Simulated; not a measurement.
# Tl2In: which structure is lowest

2 trial structures of Tl2In are relaxed, then compared.

Computed with an electronic-structure code (DFT PBE, scalar-relativistic, plane waves, PAW, unless a step's input says otherwise).

**1. Starting point**

The structure is tetragonal, space group I4/mmm (No. 139). The conventional cell has a = 4.016 Å, b = 4.016 Å, c = 9.853 Å, α = 90.00°, β = 90.00°, γ = 90.00°. Tl (site symmetry 4mm) has 5 Tl at 3.25 to 3.30 Å and 5 In at 3.27 to 3.30 Å as nearest neighbours. In (site symmetry 4/mmm) is surrounded by 10 Tl at 3.27 to 3.30 Å.

As a file:

```xyz
3
Lattice="-2.0082 2.0082 4.9265 2.0082 -2.0082 4.9265 2.0082 2.0082 -4.9265" Properties=species:S:1:pos:R:3 pbc="T T T"
Tl    0.0000    0.0000    6.5522
Tl    0.0000    0.0000    3.3007
In    0.0000    0.0000    0.0000
```

This is candidate A: MoSi2 (C11b) type (I4/mmm, No. 139).

**2. Probe: one point at the start (candidate A)**

input.yaml

```yaml
crystal:
  lattice:
    - [-2.008248281, 2.008248281, 4.9264840643]
    - [2.008248281, -2.008248281, 4.9264840643]
    - [2.008248281, 2.008248281, -4.9264840643]
  atoms:
    - { symbol: Tl, position: [0.665, 0.665, 0.0] }
    - { symbol: Tl, position: [0.335, 0.335, 0.0] }
    - { symbol: In, position: [0.0, 0.0, 0.0] }
basis:
  ecutwfc: 420
kpoints:
  mp_grid: { grid: [6, 6, 6] }
hamiltonian:
  xc: pbe
scf:
  occupations: { method: gaussian, width: 0.1 }
  lower_state_search: "off"
output:
  forces: true
  stress: true
  eigenvalues: true
```

On the command line:

```sh
$ dft run input.yaml --threads 1 --pin off --max-ram 2560MiB --backend cpu --events-out ev --progress --plain --runs-dir out
```

Log (excerpt; [...] marks lines left out):

```text
Warning: RAYON_NUM_THREADS=1 ignored (pool sized by the plan → 1); use --threads N
[...]
Pseudopotentials: kind: paw
Pseudopotential: Tl, paw, valence charge 13, recommended cutoff 420 eV (normal), Tl.paw
Pseudopotential: In, paw, valence charge 13, recommended cutoff 420 eV (normal), In.paw
Functional definition: PBE
[...]
Crystal: 3 atoms, lattice volume = 79.475 Å³
Basis set: ecut = 420 eV, 1533 PW (Γ), FFT grids on a1+a3, a2+a3, a3, exchange–correlation on 54×54×80 points (8 copies of the dense FFT grid, shifted against one another)
Bands: 24, of which v1, the nominal top of the filled ones, is band 20 counted from 1 (19 counted from 0)
Symmetry: 16 space group operations
[...]
SCF iter   6: F=-28485.878907 eV  HF=-28485.878907 eV  |F-HF|=4.73e-8  |Δ(HF+E_count)|=   2.70e-7  Δρ=8.23e-6  dr2=7.58e-8  ethr=2.56e-10  ⟨swp⟩=5.0  Hψ=3335  notcnv=0
[...]
SCF converged after 6 iterations
Free energy (F): -28485.878907 eV
[...]
E sigma→0 (E₀):  -28485.876414 eV
Entropy (-TS):   -0.004986 eV (-1.662 meV/atom)
Fermi energy:    11.007400 eV
[...]
--- Forces (eV/Å), atoms counted from 1 ---
  atom   1  Tl     0.00000000     0.00000000    -0.00150405
  atom   2  Tl     0.00000000     0.00000000     0.00150405
  atom   3  In     0.00000000     0.00000000    -0.00000000
[...]
--- Stress (GPa, compression-positive) ---
        4.666230       0.000000      -0.000000
        0.000000       4.666230      -0.000000
       -0.000000       0.000000       7.862026
  P = ⅓ Tr σ = 5.7315 GPa (57.315 kbar)
--- Band table (eV; the first three rows and the last of 30) ---
[... band rows left out ...]
[...]
```

Run time: 3.6 s. Hardware: 1 thread of Arm Neoverse V1, shared host; peak memory 0.34 GiB.

Read-out: pressure 5.7 GPa, largest force 0.00 eV/Å, gap on this mesh none (metal). Stress or forces are large, so a loose relaxation on a coarse mesh comes first.

**3. Rough relaxation on the coarse mesh (candidate A)**

Changes to input.yaml since step 2:

```diff
@@ -22 +22,6 @@
   eigenvalues: true
+relax:
+  adjacent_minimum: "off"
+  f_tol: 0.04
+  max_steps: 70
+  cell: { stress_tol: 0.4 }
```

On the command line:

```sh
$ dft run input.yaml --threads 1 --pin off --max-ram 2560MiB --backend cpu --events-out ev --progress --plain --runs-dir out
```

Log:

```text
Warning: RAYON_NUM_THREADS=1 ignored (pool sized by the plan → 1); use --threads N
basis.fft_grid_basis auto: the FFT boxes are laid along the combinations [[1, 0, 1], [0, 1, 1], [0, 0, 1]] of the cell's own vectors, 4.016, 4.016 and 5.687 Å long. The dense box has 27×27×40 points. Along the cell's own vectors, as sized, it would have 40×40×40, 2.19 times as many. Of the 16 symmetry operations that the crystal satisfies within crystal.symmetry.tolerance (time reversal apart; of a slab, those that keep its plane) the dense box along the cell's own vectors carries 16, and the one as laid loses 12 of those. basis.fft_grid_basis: typed keeps the cell's own vectors: state it where this run's energies or levels are differenced outside the engine with another run's, or held beside a run that keeps those vectors.
Engine: dft, aarch64-unknown-linux-gnu
[... 4 set-up lines as earlier in the session ...]
  parameter kappa = 0.804
  parameter beta = 0.06672455060314922
  exchange = pbe_x(kappa = kappa, mu = beta*pi^2/3)
  correlation = pbe_c(beta = beta)
Crystal: 3 atoms, lattice volume = 79.475 Å³
Basis set: ecut = 420 eV, 1533 PW (Γ), FFT grids on a1+a3, a2+a3, a3, exchange–correlation on 54×54×80 points (8 copies of the dense FFT grid, shifted against one another)
Bands: 24, of which v1, the nominal top of the filled ones, is band 20 counted from 1 (19 counted from 0)
[... 1 set-up line as earlier in the session ...]
Space group: I4/mmm (ITA 139), of the structure as read, at distance tolerance 4.3e-5 Å
k-points: 30 of 216
Non-local potential: Tl, projectors of the file, l = 0: 2, l = 1: 2, l = 2: 2, l = 3: 1
Non-local potential: In, projectors of the file, l = 0: 2, l = 1: 2, l = 2: 2, l = 3: 2
PAW form: soft (Blöchl's): semilocal exchange-correlation on the pseudo side does not see the compensation charge
PAW one-centre angular grid: Tl, 590 points (default); XC on 64 Gauss nodes
PAW one-centre angular grid: In, 590 points (default); XC on 64 Gauss nodes
Initial density: superposition of atomic densities (neutral atoms: chi_scale 0, normalization atom), corrected by the library's trained network
Initial wavefunctions: pseudopotential atomic-orbital guess
Functional: x = pbe(κ = 0.804, μ = 0.2195149727645171), c = pbe(β = 0.06672455060314922)
SCF iter   1: F=—  HF=-28485.882102 eV  |F-HF|=—  |Δ(HF+E_count)|=         —  Δρ=1.11e-3  dr2=1.18e-3  ethr=1.77e-3  ⟨swp⟩=6.4  Hψ=3365  notcnv=0
preconditioner: auto → Kerker (q_TF=auto, 2.423 Å⁻¹)  [metal: Δε(μ)=0.059 eV  Ē_g=13.739 eV  σ=0.100 eV  W_gap=0.32  n_scr=14 (ndim 8)  ℏωp=26.0 eV  f_vac=0.000  D(μ)=0.99/eV (n_scr^D=2)]
SCF iter   2: F=—  HF=-28485.878992 eV  |F-HF|=—  |Δ(HF+E_count)|=   3.11e-3  Δρ=6.80e-4  dr2=5.16e-4  ethr=3.03e-6  ⟨swp⟩=2.1  Hψ=1460  notcnv=0
SCF iter   3: F=—  HF=-28485.878931 eV  |F-HF|=—  |Δ(HF+E_count)|=   6.04e-5  Δρ=3.67e-4  dr2=8.11e-5  ethr=1.32e-6  ⟨swp⟩=2.0  Hψ=1280  notcnv=0
SCF iter   4: F=—  HF=-28485.878913 eV  |F-HF|=—  |Δ(HF+E_count)|=   1.87e-5  Δρ=1.56e-4  dr2=1.82e-5  ethr=2.08e-7  ⟨swp⟩=2.0  Hψ=851  notcnv=0
SCF iter   5: F=—  HF=-28485.878907 eV  |F-HF|=—  |Δ(HF+E_count)|=   5.33e-6  Δρ=4.26e-5  dr2=1.21e-6  ethr=4.65e-8  ⟨swp⟩=2.0  Hψ=1280  notcnv=0
SCF iter   6: F=-28485.878907 eV  HF=-28485.878907 eV  |F-HF|=4.73e-8  |Δ(HF+E_count)|=   2.70e-7  Δρ=8.23e-6  dr2=7.58e-8  ethr=2.56e-10  ⟨swp⟩=5.0  Hψ=3332  notcnv=0
SCF 1 converged in 6 iterations: F = -28485.878907 eV  dr2 = 7.58e-8
relax step   1: F+E_penalty+E_count = -28485.87890713 eV  Δ(F+E_penalty+E_count) = +0.000e0 eV  max|allowed force component| = 1.504e-3 eV/Å  Δτ_max = 0.0000 Å  P = +5.731 GPa  Ω = 79.475 Å³  (6 SCF iters, dr2 threshold 1.00e-7 eV, accepted)
Crystal: 3 atoms, lattice volume = 87.714 Å³
Basis set: ecut = 420 eV, 1693 PW (Γ), FFT grids on a1+a3, a2+a3, a3, exchange–correlation on 54×54×80 points (8 copies of the dense FFT grid, shifted against one another)
Initial density: handed on by an earlier stage of this run
Initial wavefunctions: those handed on with the density
iter 1 solved again at ethr=1.40e-5 eV; its pass at ethr=3.10e-3 eV (dr2=5.44e-3 eV) is discarded
SCF iter   1: F=—  HF=-28486.062084 eV  |F-HF|=—  |Δ(HF+E_count)|=         —  Δρ=2.20e-3  dr2=5.82e-3  ethr=1.40e-5  ⟨swp⟩=1.8  Hψ=4516  notcnv=0
preconditioner: auto → Kerker (q_TF=auto, 2.384 Å⁻¹)  [metal: Δε(μ)=0.027 eV  Ē_g=13.444 eV  σ=0.100 eV  W_gap=0.15  n_scr=22 (ndim 8)  ℏωp=24.8 eV  f_vac=0.000  D(μ)=1.59/eV (n_scr^D=10)]
SCF iter   2: F=—  HF=-28486.060682 eV  |F-HF|=—  |Δ(HF+E_count)|=   1.40e-3  Δρ=1.33e-3  dr2=1.92e-3  ethr=1.40e-5  ⟨swp⟩=2.1  Hψ=1288  notcnv=0
SCF iter   3: F=—  HF=-28486.060269 eV  |F-HF|=—  |Δ(HF+E_count)|=   4.13e-4  Δρ=3.32e-4  dr2=1.05e-4  ethr=4.91e-6  ⟨swp⟩=3.0  Hψ=1449  notcnv=0
SCF iter   4: F=—  HF=-28486.060272 eV  |F-HF|=—  |Δ(HF+E_count)|=   2.35e-6  Δρ=5.14e-5  dr2=2.43e-6  ethr=2.70e-7  ⟨swp⟩=2.9  Hψ=1322  notcnv=0
SCF iter   5: F=-28486.060273 eV  HF=-28486.060273 eV  |F-HF|=1.07e-7  |Δ(HF+E_count)|=   1.43e-6  Δρ=1.36e-5  dr2=2.90e-7  ethr=7.69e-10  ⟨swp⟩=7.0  Hψ=3448  notcnv=0
SCF 2 converged in 5 iterations: F = -28486.060273 eV  dr2 = 2.90e-7
relax step   2: F+E_penalty+E_count = -28486.06027303 eV  Δ(F+E_penalty+E_count) = -1.814e-1 eV  max|allowed force component| = 1.122e-2 eV/Å  Δτ_max = 0.0015 Å  P = +1.213 GPa  Ω = 87.714 Å³  energy of the carried Pulay correction = -2.356e-3 eV  (5 SCF iters, dr2 threshold 3.00e-7 eV, accepted)
Crystal: 3 atoms, lattice volume = 90.242 Å³
Basis set: ecut = 420 eV, 1741 PW (Γ), FFT grids on a1+a3, a2+a3, a3, exchange–correlation on 54×54×80 points (8 copies of the dense FFT grid, shifted against one another)
iter 1 solved again at ethr=1.65e-6 eV; its pass at ethr=3.10e-3 eV (dr2=6.45e-4 eV) is discarded
SCF iter   1: F=—  HF=-28486.082738 eV  |F-HF|=—  |Δ(HF+E_count)|=         —  Δρ=7.33e-4  dr2=6.52e-4  ethr=1.65e-6  ⟨swp⟩=1.2  Hψ=4430  notcnv=0
preconditioner: auto → Kerker (q_TF=auto, 2.372 Å⁻¹)  [metal: Δε(μ)=0.071 eV  Ē_g=13.311 eV  σ=0.100 eV  W_gap=0.35  n_scr=22 (ndim 8)  ℏωp=24.4 eV  f_vac=0.000  D(μ)=1.09/eV (n_scr^D=2)]
SCF iter   2: F=—  HF=-28486.082625 eV  |F-HF|=—  |Δ(HF+E_count)|=   1.13e-4  Δρ=4.67e-4  dr2=2.54e-4  ethr=1.65e-6  ⟨swp⟩=2.0  Hψ=1225  notcnv=0
SCF iter   3: F=—  HF=-28486.082600 eV  |F-HF|=—  |Δ(HF+E_count)|=   2.49e-5  Δρ=1.12e-4  dr2=1.78e-5  ethr=6.51e-7  ⟨swp⟩=2.1  Hψ=1293  notcnv=0
SCF iter   4: F=—  HF=-28486.082601 eV  |F-HF|=—  |Δ(HF+E_count)|=   6.11e-7  Δρ=2.40e-5  dr2=9.59e-7  ethr=4.57e-8  ⟨swp⟩=2.2  Hψ=909  notcnv=0
SCF iter   5: F=-28486.082601 eV  HF=-28486.082601 eV  |F-HF|=3.26e-8  |Δ(HF+E_count)|=   2.58e-8  Δρ=6.39e-6  dr2=7.24e-8  ethr=7.69e-10  ⟨swp⟩=5.3  Hψ=3160  notcnv=0
SCF 3 converged in 5 iterations: F = -28486.082601 eV  dr2 = 7.24e-8
relax step   3: F+E_penalty+E_count = -28486.08260079 eV  Δ(F+E_penalty+E_count) = -2.233e-2 eV  max|allowed force component| = 6.075e-4 eV/Å  Δτ_max = 0.0033 Å  P = +0.223 GPa  Ω = 90.242 Å³  energy of the carried Pulay correction = -3.006e-3 eV  (5 SCF iters, dr2 threshold 3.00e-7 eV, accepted)
Crystal: 3 atoms, lattice volume = 91.672 Å³
Basis set: ecut = 420 eV, 1791 PW (Γ), FFT grids on a1+a3, a2+a3, a3, exchange–correlation on 54×54×80 points (8 copies of the dense FFT grid, shifted against one another)
iter 1 solved again at ethr=3.77e-6 eV; its pass at ethr=3.10e-3 eV (dr2=1.47e-3 eV) is discarded
SCF iter   1: F=—  HF=-28486.091563 eV  |F-HF|=—  |Δ(HF+E_count)|=         —  Δρ=1.08e-3  dr2=1.52e-3  ethr=3.77e-6  ⟨swp⟩=2.0  Hψ=4694  notcnv=0
preconditioner: auto → Resta (q_TF=auto, 2.366 Å⁻¹)  ε∞=4.3  [insulator: Δε(μ)=0.184 eV  Ē_g=13.260 eV  σ=0.100 eV  W_gap=0.78  n_scr=24 (ndim 8)  ℏωp=24.2 eV  f_vac=0.000  D(μ)=0.85/eV (n_scr^D=2)  ε∞_Penn≈4.3]
SCF iter   2: F=—  HF=-28486.091552 eV  |F-HF|=—  |Δ(HF+E_count)|=   1.13e-5  Δρ=7.01e-4  dr2=6.58e-4  ethr=3.77e-6  ⟨swp⟩=1.0  Hψ=720  notcnv=0
SCF iter   3: F=—  HF=-28486.091591 eV  |F-HF|=—  |Δ(HF+E_count)|=   3.95e-5  Δρ=9.55e-5  dr2=9.92e-6  ethr=1.69e-6  ⟨swp⟩=1.2  Hψ=727  notcnv=0
SCF iter   4: F=—  HF=-28486.091599 eV  |F-HF|=—  |Δ(HF+E_count)|=   7.96e-6  Δρ=2.76e-5  dr2=3.73e-7  ethr=2.54e-8  ⟨swp⟩=2.3  Hψ=1267  notcnv=0
SCF iter   5: F=-28486.091600 eV  HF=-28486.091600 eV  |F-HF|=6.84e-10  |Δ(HF+E_count)|=   2.17e-7  Δρ=4.60e-6  dr2=1.64e-8  ethr=7.69e-10  ⟨swp⟩=5.7  Hψ=2927  notcnv=0
SCF 4 converged in 5 iterations: F = -28486.091600 eV  dr2 = 1.64e-8
relax step   4: F+E_penalty+E_count = -28486.09159968 eV  Δ(F+E_penalty+E_count) = -8.999e-3 eV  max|allowed force component| = 3.858e-2 eV/Å  Δτ_max = 0.0036 Å  P = -0.418 GPa  Ω = 91.672 Å³  energy of the carried Pulay correction = -3.362e-3 eV  (5 SCF iters, dr2 threshold 3.00e-7 eV, accepted)
Crystal: 3 atoms, lattice volume = 91.088 Å³
Basis set: ecut = 420 eV, 1807 PW (Γ), FFT grids on a1+a3, a2+a3, a3, exchange–correlation on 54×54×80 points (8 copies of the dense FFT grid, shifted against one another)
iter 1 solved again at ethr=3.70e-7 eV; its pass at ethr=3.10e-3 eV (dr2=1.44e-4 eV) is discarded
SCF iter   1: F=—  HF=-28486.094314 eV  |F-HF|=—  |Δ(HF+E_count)|=         —  Δρ=2.96e-4  dr2=8.47e-5  ethr=3.70e-7  ⟨swp⟩=2.9  Hψ=4399  notcnv=0
preconditioner: auto → Kerker (q_TF=auto, 2.369 Å⁻¹)  [metal: Δε(μ)=0.096 eV  Ē_g=13.276 eV  σ=0.100 eV  W_gap=0.47  n_scr=24 (ndim 8)  ℏωp=24.3 eV  f_vac=0.000  D(μ)=1.18/eV (n_scr^D=2)]
SCF iter   2: F=—  HF=-28486.094321 eV  |F-HF|=—  |Δ(HF+E_count)|=   7.57e-6  Δρ=1.86e-4  dr2=4.05e-5  ethr=2.17e-7  ⟨swp⟩=1.0  Hψ=720  notcnv=0
SCF iter   3: F=—  HF=-28486.094324 eV  |F-HF|=—  |Δ(HF+E_count)|=   2.99e-6  Δρ=4.17e-5  dr2=3.57e-6  ethr=1.04e-7  ⟨swp⟩=2.0  Hψ=831  notcnv=0
SCF iter   4: F=-28486.094324 eV  HF=-28486.094324 eV  |F-HF|=7.82e-8  |Δ(HF+E_count)|=   1.71e-9  Δρ=1.19e-5  dr2=2.08e-7  ethr=7.69e-10  ⟨swp⟩=3.3  Hψ=2917  notcnv=0
SCF 5 converged in 4 iterations: F = -28486.094324 eV  dr2 = 2.08e-7
relax step   5: F+E_penalty+E_count = -28486.09432431 eV  Δ(F+E_penalty+E_count) = -2.725e-3 eV  max|allowed force component| = 2.704e-2 eV/Å  Δτ_max = 0.0078 Å  P = -0.293 GPa  Ω = 91.088 Å³  energy of the carried Pulay correction = -3.218e-3 eV  (4 SCF iters, dr2 threshold 3.00e-7 eV, accepted)
Basis set: ecut = 420 eV, 1807 PW (Γ), FFT grids on a1+a3, a2+a3, a3, exchange–correlation on 54×54×90 points (8 copies of the dense FFT grid, shifted against one another)
Initial wavefunctions: pseudopotential atomic-orbital guess (no wavefunctions were taken with the density)
iter 1 solved again at ethr=1.66e-7 eV; its pass at ethr=3.10e-3 eV (dr2=6.48e-5 eV) is discarded
SCF iter   1: F=—  HF=-28486.098706 eV  |F-HF|=—  |Δ(HF+E_count)|=         —  Δρ=1.26e-4  dr2=2.06e-6  ethr=1.66e-7  ⟨swp⟩=3.1  Hψ=5396  notcnv=0
preconditioner: auto → Kerker (q_TF=auto, 2.369 Å⁻¹)  [metal: Δε(μ)=0.096 eV  Ē_g=13.278 eV  σ=0.100 eV  W_gap=0.47  n_scr=24 (ndim 8)  ℏωp=24.3 eV  f_vac=0.000  D(μ)=1.19/eV (n_scr^D=2)]
SCF iter   2: F=—  HF=-28486.098728 eV  |F-HF|=—  |Δ(HF+E_count)|=   2.22e-5  Δρ=6.76e-5  dr2=7.03e-7  ethr=5.28e-9  ⟨swp⟩=2.0  Hψ=1109  notcnv=0
SCF iter   3: F=—  HF=-28486.098736 eV  |F-HF|=—  |Δ(HF+E_count)|=   7.64e-6  Δρ=3.53e-6  dr2=1.80e-8  ethr=1.80e-9  ⟨swp⟩=2.0  Hψ=1264  notcnv=0
SCF iter   4: F=—  HF=-28486.098736 eV  |F-HF|=—  |Δ(HF+E_count)|=   5.72e-9  Δρ=1.63e-6  dr2=5.66e-9  ethr=4.92e-12  ⟨swp⟩=5.5  Hψ=2943  notcnv=0
SCF iter   5: F=-28486.098736 eV  HF=-28486.098736 eV  |F-HF|=7.28e-12  |Δ(HF+E_count)|=   1.39e-9  Δρ=4.53e-7  dr2=2.62e-10  ethr=4.92e-12  ⟨swp⟩=4.3  Hψ=2312  notcnv=0
SCF 6 converged in 5 iterations: F = -28486.098736 eV  dr2 = 2.62e-10
relax step   6: F+E_penalty+E_count = -28486.09873562 eV  Δ(F+E_penalty+E_count) = -4.411e-3 eV  max|allowed force component| = 2.711e-2 eV/Å  Δτ_max = 0.0000 Å  P = -0.226 GPa  Ω = 91.088 Å³  stress off target by 2.46e-1 GPa  SCF on the basis re-selected at this cell (its energy is not comparable with the rows above)  (5 SCF iters)
basis re-selected at this cell: Δ(F+E_penalty+E_count) = -4.411e-3 eV, ΔP = +0.067 GPa vs the last step (what re-selecting the basis moved, of the pressure what is left beyond the Pulay correction that the steps carried, after the strain that the cell walked since its last selection, with what the two solves' SCF thresholds leave and, on support functions, any second-order correction that the steps lacked; it is no measure of the basis error at this ecutwfc). The dense FFT grid was sized anew with the basis: this SCF ran on 27×27×45 points, the steps before it on 27×27×40, so part of this shift can come from that change (see relax.cell in the input reference). This SCF's stress stands 2.46e-1 GPa from its target on what of the cell is left free (relax.cell.stress_tol is 4.00e-1 GPa) and its largest allowed force component is 2.71e-2 eV/Å (relax.f_tol is 4.00e-2 eV/Å): within both
SCF converged after 5 iterations
Free energy (F): -28486.098736 eV
Harris-Foulkes:  -28486.098736 eV  (|F-HF|=7.28e-12)
Internal energy: -28486.092801 eV  (E = F + TS)
E sigma→0 (E₀):  -28486.095768 eV
Entropy (-TS):   -0.005935 eV (-1.978 meV/atom)
Fermi energy:    9.100040 eV
--- Per-component energies (eV) ---
  E_band       = -51.187744
  E_kinetic    = 906.548736
  E_local      = -2983.667676  (includes V_loc(G=0)·N_el)
  E_nonlocal   = 1000.085990
  E_hartree    = 1126.132830
  E_xc         = -676.687663
  E_vxc        = -383.125534  (∫ρ·V_xc dr)
  E_paw        = -24479.717488  (= ΣΔE_a)
  E_vpaw       = -843.294773  (= ΣTr[D̂ρ^β])
  E_aug_tail   = 0.000094  (compensation charges beyond the density's cutoff)
  E_ewald      = -3378.787625
  E_smearing   = -0.005935  (= −TS)
  E_closure    = -0.000000  (closes the sum)
  Σ components = -28486.098736   (vs F -28486.098736, Δ=0.00e0)
--- Forces (eV/Å), atoms counted from 1 ---
  atom   1  Tl    -0.00000000    -0.00000000    -0.02710750
  atom   2  Tl    -0.00000000    -0.00000000     0.02710750
  atom   3  In     0.00000000     0.00000000     0.00000000
  max |Σ_I F_I| component: 1.39e-17 eV/Å
--- Stress (GPa, compression-positive) ---
       -0.246172       0.000000       0.000000
        0.000000      -0.246172       0.000000
        0.000000      -0.000000      -0.184634
  P = ⅓ Tr σ = -0.2257 GPa (-2.257 kbar)
--- Band table (eV; the first three rows and the last of 30) ---
  k-point 0: bands = ["-5.3601", "-5.3372", "-5.3201", "-5.3201", "-5.3122", "-2.4179", "-2.3089", "-2.2929", "-2.2769", "-2.2769", "-2.1916", "-2.1638", "-2.1023", "-2.1023", "-2.0184", "-0.1720", "4.5595", "5.3978", "10.8463", "11.0601", "11.5917", "11.5917", "11.7878", "11.7878"]
  k-point 1: bands = ["-5.3357", "-5.3296", "-5.3275", "-5.3268", "-5.3247", "-2.3833", "-2.3731", "-2.3030", "-2.2616", "-2.2438", "-2.2001", "-2.1807", "-2.1073", "-2.0711", "-2.0028", "0.3874", "4.8060", "5.8174", "8.7039", "8.7866", "10.1464", "10.3845", "14.5255", "15.0602"]
  k-point 2: bands = ["-5.3535", "-5.3438", "-5.3393", "-5.3087", "-5.2855", "-2.4807", "-2.3589", "-2.2997", "-2.2422", "-2.1872", "-2.1667", "-2.1569", "-2.1470", "-2.0554", "-1.9950", "2.0590", "4.7996", "5.8283", "8.5987", "8.7527", "8.8009", "8.8536", "9.6757", "14.9962"]
  k-point 29: bands = ["-5.3609", "-5.3426", "-5.3218", "-5.3218", "-5.3115", "-2.4197", "-2.4192", "-2.3390", "-2.3390", "-2.2991", "-2.1605", "-2.0525", "-2.0254", "-2.0254", "-2.0133", "0.9574", "1.3690", "7.8263", "10.0900", "10.0900", "11.5377", "14.2859", "14.5890", "14.7517"]
--- Relaxed structure (5 steps of the walk, 5 accepted, 1 SCFs on fresh bases) ---
  F+E_penalty+E_count = -28486.09873562 eV   max|allowed force component| = 2.711e-2 eV/Å   (the final SCF, on the basis selected at the relaxed cell)
  cell:  # Å, volume = 91.0875 Å³
    - [-2.0161051720350427, 2.0161051720350427, 5.602380586779904]
    - [2.0161051720350427, -2.0161051720350427, 5.602380586779904]
    - [2.0161051720350427, 2.0161051720350427, -5.602380586779904]
  atoms:
    - { symbol: Tl, position: [0.664085892228879, 0.664085892228879, 1.2689630132711538e-34] }
    - { symbol: Tl, position: [0.335914107771121, 0.335914107771121, 6.04747735777076e-35] }
    - { symbol: In, position: [3.6679376147863975e-20, 3.667937614786399e-20, 4.183181120261403e-36] }
```

Wall time 24 s (1 thread of Arm Neoverse V1, shared host); peak memory 0.38 GiB.

Step by step:

| step | energy from step 1 (eV/cell) | largest force component (eV/Å) | pressure (GPa) | volume (Å³) |
| --- | --- | --- | --- | --- |
| 1 | 0.0000 | 0.0015 | 5.73 | 79.48 |
| 2 | -0.1814 | 0.0112 | 1.21 | 87.71 |
| 3 | -0.2037 | 0.0006 | 0.22 | 90.24 |
| 4 | -0.2127 | 0.0386 | -0.42 | 91.67 |
| 5 | -0.2154 | 0.0270 | -0.29 | 91.09 |
| 6 | -0.2198 | 0.0271 | -0.23 | 91.09 |

Step 1 is the start. Step 6 repeats the geometry before it on a plane-wave basis chosen anew for that cell, so its energy need not be comparable with the rows above.

Lengths and angles in the start's conventional setting:

|  | before | after | change |
| --- | --- | --- | --- |
| a (Å) | 4.016 | 4.032 | +0.4 % |
| b (Å) | 4.016 | 4.032 | +0.4 % |
| c (Å) | 9.853 | 11.205 | +13.7 % |
| volume (Å³/atom) | 26.49 | 30.36 | +14.6 % |
| shortest distance (Å) | 3.251 | 3.393 | +4.3 % |
| space group (0.01 Å) | I4/mmm | I4/mmm | same |

Forces and stress were held to the start's 16 operations: a distortion of lower symmetry was not tested.

(Continued in part 2 of 3.)
